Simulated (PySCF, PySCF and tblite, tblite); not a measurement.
# C5H10O2Si: a path driven as rotation about a bond, and NMR exchange

Aim: the barrier and rate of rotation about a bond in C5H10O2Si (`CC(=O)/C=C(\C)O[SiH3]`), and what it does to NMR lines.

Computed with tblite 0.8.0 (tight binding) and PySCF 2.14.0 (DFT, with response routines of our own); each step states its level. Atoms count from 0 throughout.

## 1. The molecule as given

18 atoms, charge 0, multiplicity 1; geometry from: force field or distance geometry start.

Bonds of the start (Å): C0–C1 1.52, C0–H10 1.09, C0–H8 1.09, C0–H9 1.10, C1–C3 1.49, C1–O2 1.23, C3–C4 1.35, C3–H11 1.07, C4–C5 1.51, C4–O6 1.39, C5–H12 1.10, C5–H13 1.09, C5–H14 1.09, O6–Si7 1.66, Si7–H15 1.49, Si7–H16 1.49, Si7–H17 1.48.

## 2. GFN2-xTB relaxation, start minimum

What the job is given:

```
{"job": {"xc": "GFN2-xTB", "basis": "xTB", "kind": "relax"}, "charge": 0, "multiplicity": 1}
C      3.179900     0.485900     0.136900
C      1.887000    -0.237300    -0.182500
O      1.911300    -1.396400    -0.597100
C      0.624800     0.525900     0.008400
C     -0.590100    -0.035200     0.182200
C     -0.865600    -1.509100     0.324700
O     -1.674900     0.822600     0.363800
Si    -2.922800     0.851500    -0.731800
H      3.615000     0.859200    -0.789600
H      2.986000     1.324900     0.822000
H      3.863600    -0.199300     0.627700
H      0.722800     1.595500     0.019200
H     -1.736200    -1.674200     0.981600
H     -1.053800    -1.967900    -0.649000
H     -0.031800    -2.025300     0.807100
H     -3.944500     1.843400    -0.292500
H     -3.566500    -0.488500    -0.812900
H     -2.413200     1.230600    -2.072800
```

The run is started by

```console
$ OMP_NUM_THREADS=1 python ens_run.py task.json out
```

This one command runs the whole study; its stages follow in the order run.

Log:

```text
step      E/eV     max force
  0    -699.08464    1.291
  1    -699.14537    1.359
  2    -699.18939    0.538
  3    -699.22201    0.393
  4    -699.23716    0.382
  5    -699.24771    0.342
  6    -699.26443    0.306
  7    -699.27508    0.257
  8    -699.28322    0.229
  9    -699.29102    0.191
 10    -699.29959    0.257
 11    -699.30657    0.242
 12    -699.31099    0.156
 13    -699.31388    0.118
 14    -699.31675    0.156
 15    -699.31994    0.166
 16    -699.32259    0.127
 17    -699.32476    0.140
 18    -699.32716    0.119
 19    -699.33000    0.148
 20    -699.33331    0.159
 21    -699.33743    0.171
 22    -699.34278    0.235
 23    -699.34931    0.241
 24    -699.35620    0.240
 25    -699.36285    0.197
 26    -699.36923    0.204
 27    -699.37586    0.242
 28    -699.38340    0.319
 29    -699.39060    0.203
 30    -699.39127    0.783
 31    -699.39723    0.098
 32    -699.39842    0.082
 33    -699.40057    0.094
 34    -699.40153    0.071
 35    -699.40309    0.088
 36    -699.40385    0.071
 37    -699.40472    0.067
 38    -699.40540    0.061
 39    -699.40600    0.053
 40    -699.40654    0.059
 41    -699.40706    0.048
 42    -699.40750    0.057
 43    -699.40790    0.054
 44    -699.40833    0.049
 45    -699.40883    0.057
 46    -699.40934    0.056
 47    -699.40977    0.050
 48    -699.41015    0.070
 49    -699.41055    0.047
 50    -699.41112    0.051
 51    -699.41156    0.045
 52    -699.41200    0.047
 53    -699.41245    0.048
 54    -699.41303    0.058
 55    -699.41376    0.075
 56    -699.41454    0.072
 57    -699.41524    0.053
 58    -699.41581    0.050
 59    -699.41635    0.057
 60    -699.41690    0.055
 61    -699.41742    0.045
 62    -699.41785    0.057
 63    -699.41820    0.052
 64    -699.41858    0.058
 65    -699.41909    0.059
 66    -699.41981    0.066
 67    -699.42062    0.091
 68    -699.42132    0.087
 69    -699.42183    0.052
 70    -699.42218    0.055
 71    -699.42248    0.036
 72    -699.42279    0.050
 73    -699.42319    0.048
 74    -699.42358    0.046
 75    -699.42401    0.040
 76    -699.42435    0.040
 77    -699.42461    0.037
 78    -699.42482    0.038
 79    -699.42502    0.036
 80    -699.42520    0.023
 81    -699.42536    0.026
 82    -699.42551    0.028
 83    -699.42567    0.027
 84    -699.42581    0.024
 85    -699.42596    0.030
 86    -699.42611    0.027
 87    -699.42630    0.029
 88    -699.42651    0.032
 89    -699.42677    0.038
 90    -699.42716    0.041
 91    -699.42775    0.063
 92    -699.42852    0.079
 93    -699.42939    0.073
 94    -699.43017    0.055
 95    -699.43060    0.058
 96    -699.43104    0.058
 97    -699.43150    0.050
 98    -699.43224    0.046
 99    -699.43275    0.046
100    -699.43349    0.063
101    -699.43415    0.075
102    -699.43488    0.068
103    -699.43550    0.096
104    -699.43617    0.076
105    -699.43732    0.072
106    -699.43783    0.065
107    -699.43866    0.059
108    -699.43983    0.082
109    -699.44110    0.074
110    -699.44228    0.070
111    -699.44313    0.097
112    -699.44175    0.242
113    -699.44470    0.098
114    -699.44525    0.050
115    -699.44616    0.040
116    -699.44663    0.040
117    -699.44691    0.038
118    -699.44716    0.036
119    -699.44737    0.032
120    -699.44759    0.038
121    -699.44780    0.044
122    -699.44796    0.029
123    -699.44806    0.019
124    -699.44811    0.020
125    -699.44816    0.019
126    -699.44821    0.023
127    -699.44829    0.024
128    -699.44841    0.033
129    -699.44857    0.037
130    -699.44875    0.030
131    -699.44892    0.036
132    -699.44910    0.039
133    -699.44932    0.041
134    -699.44962    0.043
135    -699.44993    0.041
136    -699.45023    0.037
137    -699.45049    0.041
138    -699.45079    0.050
139    -699.45113    0.048
140    -699.45148    0.040
141    -699.45167    0.057
142    -699.45206    0.039
143    -699.45240    0.037
144    -699.45304    0.039
145    -699.45335    0.044
146    -699.45374    0.046
147    -699.45414    0.042
148    -699.45445    0.031
149    -699.45455    0.042
150    -699.45465    0.024
151    -699.45472    0.020
152    -699.45480    0.014
153    -699.45485    0.014
154    -699.45488    0.014
155    -699.45491    0.011
156    -699.45492    0.010
157    -699.45493    0.007
158    -699.45494    0.006
159    -699.45495    0.006
160    -699.45496    0.008
161    -699.45497    0.006
162    -699.45498    0.006
163    -699.45499    0.008
164    -699.45500    0.012
165    -699.45501    0.014
166    -699.45503    0.010
167    -699.45504    0.009
168    -699.45505    0.009
169    -699.45507    0.013
170    -699.45509    0.018
171    -699.45512    0.015
172    -699.45515    0.013
173    -699.45517    0.010
174    -699.45519    0.012
175    -699.45521    0.010
176    -699.45523    0.010
177    -699.45524    0.007
178    -699.45525    0.007
179    -699.45526    0.009
180    -699.45526    0.007
181    -699.45527    0.005
182    -699.45527    0.006
183    -699.45528    0.007
184    -699.45528    0.004
185    -699.45528    0.004
186    -699.45529    0.003
187    -699.45529    0.005
188    -699.45529    0.004
189    -699.45529    0.002
```

The energy fell by 0.371 eV, and the atoms moved 0.71 Å (root mean square).

## 3. Relaxed scan, rotation

What the job is given:

```
{"job": {"xc": "GFN2-xTB", "basis": "xTB", "coordinate": [["t", [0, 1, 3, 4], 0.25], ["t", [0, 1, 3, 11], 0.25], ["t", [2, 1, 3, 4], 0.25], ["t", [2, 1, 3, 11], 0.25]], "kind": "drive"}, "charge": 0, "multiplicity": 1}
C      3.208273     0.539865     0.360660
C      1.968563    -0.313919     0.207537
O      2.025557    -1.527483     0.258100
C      0.752921     0.463735     0.001378
C     -0.492967    -0.021938    -0.174026
C     -0.861384    -1.463605    -0.189695
O     -1.483198     0.863199    -0.350830
Si    -3.094078     0.773992    -0.592570
H      3.348843     1.147188    -0.530991
H      3.092529     1.206648     1.212484
H      4.078271    -0.093698     0.510130
H      0.871073     1.538032    -0.012164
H     -1.591216    -1.659099     0.595282
H     -1.324012    -1.708202    -1.145358
H      0.019541    -2.079004    -0.037004
H     -3.390587     2.192975    -0.691954
H     -3.747445     0.118940     0.541420
H     -3.389442     0.028691    -1.817123
```

Log:

```text
point  coordinate     E/eV
  0    104.300     -699.43993
  1    119.000     -699.39072
  2    133.800     -699.31556
  3    148.900     -699.23151
  4    164.200     -699.16608
  5    179.500     -699.13886
  6    194.700     -699.14401
  7    209.700     -699.15861
  8    224.700     -699.17890
  9    239.600     -699.20144
 10    254.500     -699.19925
 11    269.500     -699.19830
```

The highest point is number 5, 6.9 kcal/mol above the first.

## 4. Nudged elastic band, leg 1

Changed since step 3:

```diff
@@ -1,2 +1,2 @@
-{"job": {"xc": "GFN2-xTB", "basis": "xTB", "coordinate": [["t", [0, 1, 3, 4], 0.25], ["t", [0, 1, 3, 11], 0.25], ["t", [2, 1, 3, 4], 0.25], ["t", [2, 1, 3, 11], 0.25]], "kind": "drive"}, "charge": 0, "multiplicity": 1}
+{"job": {"xc": "GFN2-xTB", "basis": "xTB", "kind": "neb"}, "charge": 0, "multiplicity": 1}
 C      3.208273     0.539865     0.360660
```

Log:

```text
image   E - E0 / eV
  0       0.0000
  1       0.0617
  2       0.2097
  3       0.3151
  4       0.2947
  5       0.2696
  6       0.2483
```

The highest point is number 3, 7.3 kcal/mol above the first.

## 5. Saddle search, leg 1

What the job is given:

```
{"job": {"xc": "GFN2-xTB", "basis": "xTB", "kind": "saddle"}, "charge": 0, "multiplicity": 1}
C      2.803265     0.170209     0.827204
C      2.091641    -0.161862    -0.463039
O      2.536540    -0.927003    -1.279499
C      0.812274     0.581704    -0.642315
C     -0.383696     0.129905    -0.273285
C     -0.611858    -1.206827     0.359690
O     -1.464800     0.920129    -0.443409
Si    -3.074682     0.706909    -0.474053
H      3.268435     1.148819     0.720269
H      2.092827     0.223052     1.647900
H      3.576295    -0.565066     1.035300
H      0.899700     1.552717    -1.107618
H     -1.061834    -1.079600     1.344029
H     -1.302803    -1.785836    -0.251677
H      0.322626    -1.751631     0.454261
H     -3.485811     2.097962    -0.566437
H     -3.561543     0.050896     0.743106
H     -3.456578    -0.104476    -1.630428
```

Log:

```text
step      E/eV     max force
  0    -699.14022   0.0233
  1    -699.14156   0.0802
  2    -699.14119   0.0243
  3    -699.14182   0.0176
  4    -699.14233   0.0559
  5    -699.14199   0.0160
  6    -699.14232   0.0100
  7    -699.14261   0.0305
  8    -699.14247   0.0091
  9    -699.14264   0.0124
 10    -699.14282   0.0168
 11    -699.14305   0.0132
 12    -699.14343   0.0264
 13    -699.14377   0.0351
 14    -699.14403   0.0175
 15    -699.14398   0.0854
 16    -699.14416   0.0075
 17    -699.14427   0.0114
 18    -699.14433   0.0103
 19    -699.14434   0.0245
 20    -699.14430   0.0359
 21    -699.14437   0.0030
lowest wavenumbers (cm-1): -68.5 31.6 92.1 101.0 117.8 151.8
```

Point group C1; 1 imaginary mode, 68i cm⁻¹, carried by O2, C0, C5. Steps downhill from it reached both ends.

## 6. Shieldings, start: BHandHLYP/pcSseg-1

What the job is given:

```
{"job": {"kind": "nmr", "xc": "BHandHLYP", "basis": "pcSseg-1", "pop": false}, "charge": 0, "multiplicity": 1}
C      3.208273     0.539865     0.360660
C      1.968563    -0.313919     0.207537
O      2.025557    -1.527483     0.258100
C      0.752921     0.463735     0.001378
C     -0.492967    -0.021938    -0.174026
C     -0.861384    -1.463605    -0.189695
O     -1.483198     0.863199    -0.350830
Si    -3.094078     0.773992    -0.592570
H      3.348843     1.147188    -0.530991
H      3.092529     1.206648     1.212484
H      4.078271    -0.093698     0.510130
H      0.871073     1.538032    -0.012164
H     -1.591216    -1.659099     0.595282
H     -1.324012    -1.708202    -1.145358
H      0.019541    -2.079004    -0.037004
H     -3.390587     2.192975    -0.691954
H     -3.747445     0.118940     0.541420
H     -3.389442     0.028691    -1.817123
```

Log:

```text
coarse grid: 15432 points
cycle   1  E = -636.0129452441  dE =  1.333e+00  |g| = 9.536e-01  |ddm| = 3.782e+00
cycle   2  E = -635.8670848448  dE =  1.459e-01  |g| = 1.340e+00  |ddm| = 2.236e+00
cycle   3  E = -636.1920393237  dE = -3.250e-01  |g| = 1.533e-01  |ddm| = 1.587e+00
cycle   4  E = -636.1961749796  dE = -4.136e-03  |g| = 7.101e-02  |ddm| = 1.635e-01
cycle   5  E = -636.1971255424  dE = -9.506e-04  |g| = 1.512e-02  |ddm| = 7.262e-02
cycle   6  E = -636.1971792711  dE = -5.373e-05  |g| = 4.075e-03  |ddm| = 1.524e-02
cycle   7  E = -636.1971844412  dE = -5.170e-06  |g| = 1.436e-03  |ddm| = 8.103e-03
final grid: 144104 points
cycle   8  E = -636.2504340019  dE = -1.749e-05  |g| = 3.982e-03  |ddm| = 1.567e-02
cycle   9  E = -636.2504329114  dE =  1.090e-06  |g| = 4.778e-03  |ddm| = 6.381e-03
cycle  10  E = -636.2504373948  dE = -4.483e-06  |g| = 7.139e-04  |ddm| = 4.059e-03
cycle  11  E = -636.2504374900  dE = -9.523e-08  |g| = 1.491e-04  |ddm| = 6.151e-04
cycle  12  E = -636.2504374947  dE = -4.695e-09  |g| = 7.995e-05  |ddm| = 2.828e-04
cycle  13  E = -636.2504374961  dE = -1.386e-09  |g| = 2.192e-05  |ddm| = 7.645e-05
cycle  14  E = -636.2504374962  dE = -1.278e-10  |g| = 5.732e-06  |ddm| = 3.757e-05
converged SCF energy = -636.2504374962

GIAO shielding tensors (ppm)
atom      isotropic    diamagn.    paramagn.     s11        s22        s33       span
  0 C      151.956     250.817     -98.860    127.535    138.838    189.495     61.960
  1 C      -18.200     245.795    -263.994   -109.221    -52.443    107.066    216.287
  2 O     -265.612     404.756    -670.368   -796.962   -368.411    368.536   1165.497
  3 C       73.710     261.194    -187.485    -22.279    106.814    136.595    158.874
  4 C        6.784     255.827    -249.043   -112.810     26.157    107.006    219.816
  5 C      170.422     251.763     -81.341    155.475    167.562    188.229     32.754
  6 O      212.962     402.479    -189.516     93.165    244.150    301.572    208.408
  7 Si     402.328     878.940    -476.611    370.096    377.573    459.317     89.221
  8 H       29.616      29.352       0.265     26.433     29.408     33.009      6.576
  9 H       29.616      29.561       0.055     26.431     29.399     33.018      6.587
 10 H       29.928      27.630       2.299     26.407     28.409     34.969      8.562
 11 H       26.076      36.697     -10.621     22.050     23.553     32.626     10.576
 12 H       30.330      31.556      -1.226     26.394     28.975     35.620      9.227
 13 H       30.320      31.272      -0.952     26.386     28.966     35.609      9.223
 14 H       26.707      31.138      -4.432     19.758     25.928     34.435     14.678
 15 H       27.252      29.508      -2.257     23.419     25.970     32.366      8.948
 16 H       27.149      29.562      -2.413     23.972     25.766     31.709      7.737
 17 H       27.145      29.438      -2.294     23.958     25.797     31.679      7.721
```

Run time: 20 s. Hardware: 1 thread of Intel Xeon 6975P-C, shared host; peak memory 0.87 GiB.

Key values: HOMO -7.99 eV, LUMO 0.01 eV; dipole 3.00 D.

[end of part 1 of 2]
